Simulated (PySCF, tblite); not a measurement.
**C3H11AlN2: geometry, infrared bands and NMR shifts**

Wanted: the infrared bands and NMR shifts of C3H11AlN2 (`N[C@H]1[CH2][Al@@H-]([NH3+])[CH2]1`), by calculation.

Computed with tblite 0.8.0 and PySCF 2.14.0, with density-fitted response routines of our own, on a single molecule in the gas phase. Atoms count from 0, in the outputs and in this text.

### 1 The starting structure

17 atoms, charge 0, multiplicity 1; geometry from: force field or distance geometry start.

Bonds of the start (Å): N0–C1 1.48, C1–C2 1.53, C2–Al3 1.97, Al3–N4 1.92, Al3–C5 1.97, C5–C1 1.54, N0–H6 1.04, N0–H7 1.05, C1–H8 1.11, C2–H9 1.11, C2–H10 1.11, Al3–H11 1.58, N4–H12 1.04, N4–H13 1.05, N4–H14 1.05, C5–H15 1.11, C5–H16 1.11.

### 2 Optimising the geometry with GFN2-xTB

Job settings and geometry (Å):

```
{"job": {"kind": "relax", "xc": "GFN2-xTB", "basis": "xTB"}, "charge": 0, "multiplicity": 1}
N      2.022600    -0.620000     0.858900
C      1.287200     0.446200     0.145800
C      0.509400    -0.125200    -1.035800
Al    -1.211200     0.491900    -0.290100
N     -2.262800    -0.980100     0.360300
C      0.154200     1.017900     1.022000
H      2.755900    -0.978500     0.214400
H      2.522000    -0.176300     1.671500
H      1.996400     1.241600    -0.171500
H      0.748500     0.393800    -1.984700
H      0.550100    -1.230100    -1.124700
H     -1.977200     1.651200    -1.052300
H     -1.654200    -1.670500     0.847400
H     -2.734500    -1.447400    -0.452100
H     -2.985700    -0.623500     1.026600
H      0.233800     2.122000     1.147000
H      0.038600     0.498900     2.000700
```

Launch:

```console
$ OMP_NUM_THREADS=1 python probes_run.py task.json out
```

The driver reads the jobs from task.json and runs them one after another.

The program printed:

```text
step      E/eV     max force
  0    -513.07242    2.104
  1    -513.30887    1.487
  2    -513.47033    0.806
  3    -513.58482    0.814
  4    -513.70374    0.734
  5    -513.75869    0.804
  6    -513.80052    0.602
  7    -513.82595    0.275
  8    -513.83655    0.261
  9    -513.84321    0.298
 10    -513.85310    0.307
 11    -513.86396    0.271
 12    -513.87258    0.238
 13    -513.87801    0.163
 14    -513.88303    0.174
 15    -513.88878    0.253
 16    -513.89444    0.213
 17    -513.89873    0.157
 18    -513.90204    0.116
 19    -513.90583    0.160
 20    -513.91019    0.199
 21    -513.91332    0.130
 22    -513.91476    0.067
 23    -513.91552    0.067
 24    -513.91640    0.083
 25    -513.91783    0.143
 26    -513.91967    0.162
 27    -513.92155    0.117
 28    -513.92320    0.094
 29    -513.92467    0.089
 30    -513.92593    0.094
 31    -513.92685    0.072
 32    -513.92754    0.070
 33    -513.92822    0.083
 34    -513.92904    0.096
 35    -513.92987    0.104
 36    -513.93043    0.062
 37    -513.93075    0.042
 38    -513.93100    0.039
 39    -513.93134    0.068
 40    -513.93181    0.083
 41    -513.93241    0.067
 42    -513.93302    0.054
 43    -513.93352    0.051
 44    -513.93389    0.053
 45    -513.93423    0.051
 46    -513.93460    0.050
 47    -513.93501    0.056
 48    -513.93548    0.064
 49    -513.93605    0.076
 50    -513.93680    0.079
 51    -513.93773    0.077
 52    -513.93861    0.068
 53    -513.93912    0.049
 54    -513.93935    0.037
 55    -513.93946    0.033
 56    -513.93952    0.019
 57    -513.93955    0.010
```

Step by step: (not every step is listed)

```
step  energy from step 0 (eV)  largest force (eV/Å)
   0                   0.0000                2.1040
   1                  -0.2364                1.4872
   2                  -0.3979                0.8063
   3                  -0.5124                0.8142
   4                  -0.6313                0.7344
   5                  -0.6863                0.8043
   6                  -0.7281                0.6020
   7                  -0.7535                0.2750
   8                  -0.7641                0.2612
  12                  -0.8002                0.2384
  16                  -0.8220                0.2134
  20                  -0.8378                0.1986
  24                  -0.8440                0.0831
  28                  -0.8508                0.0939
  32                  -0.8551                0.0702
  36                  -0.8580                0.0616
  40                  -0.8594                0.0834
  44                  -0.8615                0.0528
  48                  -0.8631                0.0638
  52                  -0.8662                0.0678
  53                  -0.8667                0.0489
  54                  -0.8669                0.0371
  55                  -0.8670                0.0330
  56                  -0.8671                0.0186
  57                  -0.8671                0.0103
```

Close pairs (by a distance rule), those that changed most:

```
   bond  before (Å)  after (Å)  change (Å)
 Al3–N4       1.922      2.078      +0.156
 Al3–C5       1.965      2.006      +0.040
Al3–H11       1.585      1.546      -0.039
  N0–H7       1.052      1.017      -0.035
  C1–C2       1.526      1.560      +0.034
 N4–H13       1.049      1.017      -0.032
 C2–Al3       1.974      2.006      +0.032
 N4–H14       1.046      1.017      -0.029
```

The final coordinates are the input of the step that follows.

### 3 Vibrational analysis with GFN2-xTB

Job settings and geometry (Å):

```
{"job": {"kind": "ir", "xc": "GFN2-xTB", "basis": "xTB"}, "charge": 0, "multiplicity": 1}
N      1.935166    -0.585223     0.830535
C      1.186479     0.457015     0.130486
C      0.472216    -0.149056    -1.116558
Al    -1.176162     0.762978    -0.428063
N     -2.189084    -0.890448     0.319154
C      0.110129     1.066199     1.080644
H      2.647923    -0.966538     0.214001
H      2.414460    -0.182635     1.631682
H      1.843707     1.275150    -0.213162
H      1.040511     0.073557    -2.022187
H      0.491109    -1.243244    -1.019217
H     -2.339709     1.560424    -1.060724
H     -1.412545    -1.404927     0.732968
H     -2.629504    -1.482785    -0.380210
H     -2.866945    -0.690347     1.050191
H      0.461954     2.015937     1.489247
H      0.003295     0.395972     1.944582
```

The program printed:

```text
mode    cm-1     km/mol
  1     -54.4     13.23
  2     116.6      9.43
  3     143.0      4.96
  4     172.6      2.06
  5     296.2      9.48
  6     319.5     24.78
  7     324.4     11.23
  8     332.3      6.14
  9     350.8      0.41
 10     371.6     11.32
 11     429.3     37.43
 12     444.1     40.45
 13     518.2    179.90
 14     538.7    265.87
 15     603.9    144.14
 16     629.7    159.67
 17     696.7     89.21
 18     850.6      0.80
 19     950.5    173.16
 20     958.8     11.92
 21    1027.5      0.03
 22    1067.9      1.97
 23    1113.8      6.28
 24    1167.2     12.61
 25    1179.7     28.93
 26    1202.3    261.58
 27    1212.2      6.01
 28    1318.4     41.26
 29    1324.7     20.29
 30    1466.0     13.62
 31    1473.3      2.83
 32    1480.0     38.04
 33    1486.6     34.81
 34    1568.9     20.43
 35    1787.7    678.21
 36    2775.5    129.00
 37    2871.8      9.75
 38    2876.7    126.31
 39    2946.6     89.59
 40    2950.8     57.14
 41    3349.3     18.00
 42    3352.6     37.13
 43    3380.7     22.77
 44    3381.8     15.36
 45    3390.9      7.03
```

The strongest bands and the atoms that carry them (share of the mass-weighted mode):

```
cm⁻¹  km/mol                                  atoms
 518   179.9                               H11 64 %
 539   265.9           H11 40 %, Al3 12 %, H12 11 %
 604   144.1             Al3 31 %, C2 23 %, C5 23 %
 630   159.7   C5 16 %, C2 16 %, H16 13 %, H10 13 %
 950   173.2              H7 24 %, H6 24 %, N0 20 %
1202   261.6  H12 30 %, H14 26 %, H13 26 %, N4 16 %
1788   678.2                               H11 96 %
2776   129.0                                H8 93 %
```

### 4 Shielding tensors: PBE0/pcSseg-1

The job, as its differences from that of step 3:

```diff
@@ -1,2 +1,2 @@
-{"job": {"kind": "ir", "xc": "GFN2-xTB", "basis": "xTB"}, "charge": 0, "multiplicity": 1}
+{"job": {"kind": "nmr", "xc": "PBE0", "basis": "pcSseg-1"}, "charge": 0, "multiplicity": 1}
 N      1.935166    -0.585223     0.830535
```

Level: GIAO PBE0/pcSseg-1 NMR shielding, non-relativistic, gas phase.

The program printed:

```text
coarse grid: 13832 points
cycle   1  E = -472.3135637824  dE =  4.311e-01  |g| = 6.159e-01  |ddm| = 3.522e+00
cycle   2  E = -472.2536341516  dE =  5.993e-02  |g| = 7.855e-01  |ddm| = 1.468e+00
cycle   3  E = -472.4148869052  dE = -1.613e-01  |g| = 6.039e-02  |ddm| = 9.012e-01
cycle   4  E = -472.4156800187  dE = -7.931e-04  |g| = 2.792e-02  |ddm| = 9.244e-02
cycle   5  E = -472.4158524591  dE = -1.724e-04  |g| = 6.386e-03  |ddm| = 2.665e-02
cycle   6  E = -472.4158620796  dE = -9.620e-06  |g| = 1.033e-03  |ddm| = 7.037e-03
final grid: 126592 points
cycle   7  E = -472.4445142407  dE = -3.049e-05  |g| = 9.565e-03  |ddm| = 2.714e-02
cycle   8  E = -472.4444981976  dE =  1.604e-05  |g| = 1.272e-02  |ddm| = 2.026e-02
cycle   9  E = -472.4445360639  dE = -3.787e-05  |g| = 3.914e-04  |ddm| = 1.140e-02
cycle  10  E = -472.4445360861  dE = -2.211e-08  |g| = 2.012e-04  |ddm| = 5.634e-04
cycle  11  E = -472.4445360948  dE = -8.783e-09  |g| = 5.242e-05  |ddm| = 1.989e-04
cycle  12  E = -472.4445360954  dE = -5.658e-10  |g| = 8.597e-06  |ddm| = 5.099e-05
converged SCF energy = -472.4445360954

GIAO shielding tensors (ppm)
atom      isotropic    diamagn.    paramagn.     s11        s22        s33       span
  0 N      192.647     313.779    -121.132    139.488    205.212    233.240     93.752
  1 C      133.402     249.373    -115.971    120.334    127.991    151.882     31.548
  2 C      161.113     250.402     -89.289    133.565    154.788    194.985     61.421
  3 Al     411.202     795.357    -384.155    388.441    395.462    449.702     61.261
  4 N      227.908     317.616     -89.709    215.318    229.291    239.114     23.797
  5 C      161.104     251.099     -89.996    133.534    154.787    194.990     61.456
  6 H       30.842      31.478      -0.636     24.201     28.118     40.207     16.006
  7 H       30.841      31.344      -0.503     24.202     28.114     40.206     16.004
  8 H       27.565      32.492      -4.927     24.777     25.876     32.043      7.266
  9 H       30.388      31.906      -1.518     26.491     28.211     36.462      9.971
 10 H       31.646      32.698      -1.052     29.590     29.956     35.393      5.803
 11 H       26.976      28.938      -1.962     23.289     24.794     32.845      9.556
 12 H       28.994      31.439      -2.445     22.632     26.694     37.655     15.023
 13 H       29.506      28.786       0.720     23.938     24.766     39.814     15.876
 14 H       29.505      28.439       1.066     23.938     24.760     39.816     15.878
 15 H       30.387      31.806      -1.419     26.490     28.211     36.459      9.969
 16 H       31.646      32.615      -0.969     29.590     29.956     35.392      5.802
```

Run time: 22 s. Hardware: 1 thread of Arm Neoverse V1, shared host; peak memory 0.74 GiB.

Shifts follow as δ = σ(reference) − σ, with reference shieldings (ppm) from runs at the same level and on the same kind of geometry: 1H TMS 31.72, 13C TMS 186.9, 15N NH3 267.7, 27Al AlH4- 490.0. The references are single molecules in the gas phase, so shifts against H2O, NH3, PH3, H3PO4 or CFCl3 are not on the usual liquid scales and can be off by tens of ppm. Shifts against hydride references such as AlH4− lie on their own scale. Atoms listed in one row are averaged.

```
        atoms                                                      environment  σ (ppm)  δ (ppm)
           C1                                               sp3 CH bonded to N    133.4     53.5
       C2, C5                                             sp3 CH2 bonded to Al    161.1     25.8
          H11  hydrogen on an aluminium bonded to 2 C, N, in a 4-membered ring    26.98     4.74
           H8                                hydrogen on an sp3 CH bonded to N    27.57     4.15
H12, H13, H14                   hydrogen on a donor nitrogen of a Lewis adduct    29.33     2.38
      H9, H15                              hydrogen on an sp3 CH2 bonded to Al    30.39     1.33
       H6, H7                                    hydrogen on an amine nitrogen    30.84     0.88
     H10, H16                              hydrogen on an sp3 CH2 bonded to Al    31.65     0.07
           N0                                                   amine nitrogen    192.6     75.1
           N4                                 donor nitrogen of a Lewis adduct    227.9     39.8
          Al3              aluminium bonded to 2 C, N, H, in a 4-membered ring    411.2     78.8
```

The run also stored atomic charges by several schemes (e):

```
 atoms  Mulliken    IAO  Hirshfeld  ESP fit
    N0     -0.43  -0.58      -0.24    -1.02
    C1     -0.15   0.02       0.00     0.90
C2, C5     -0.53  -0.64      -0.26    -0.91
   Al3      0.83   0.76       0.38     0.76
    N4     -0.49  -0.61      -0.16    -0.72
```

Mayer bond orders: N0–C1 1.00, C1–C2 0.95, C2–Al3 0.81, Al3–N4 0.35, Al3–C5 0.82, C5–C1 0.95.

Ring of atoms C1, C2, Al3, C5: NICS(0) -3.2, NICS(1) -1.9, NICS(1)zz 2.3 ppm (means of both faces).

### 5 Outcome

```
                                                               quantity                                   value
                              strongest single infrared mode (GFN2-xTB)                   1788 cm⁻¹, 678 km/mol
                                           zero-point energy (GFN2-xTB)                           86.1 kcal/mol
13C shifts against TMS (PBE0/pcSseg-1, means over atoms taken as alike)                          53.5, 25.8 ppm
 1H shifts against TMS (PBE0/pcSseg-1, means over atoms taken as alike)  4.74, 4.15, 2.38, 1.33, 0.88, 0.07 ppm
                                 15N shifts against NH3 (PBE0/pcSseg-1)                          75.1, 39.8 ppm
                              27Al shifts against AlH4- (PBE0/pcSseg-1)                                78.8 ppm
```

What this shows: Relaxing lowered the energy by 0.867 eV in 57 steps; the close pair that moved most is Al3–N4, from 1.922 to 2.078 Å. The lowest mode is imaginary (54i cm⁻¹), so the xTB geometry is not a minimum. The strongest single mode, at 1788 cm⁻¹, moves mainly H11. GFN2-xTB is a fitted tight-binding method: band positions and strengths are rough. Its intensities can rank the bands wrongly. At PBE0/pcSseg-1: The largest span, 94 ppm, is at N0, where the paramagnetic term is -121 ppm.
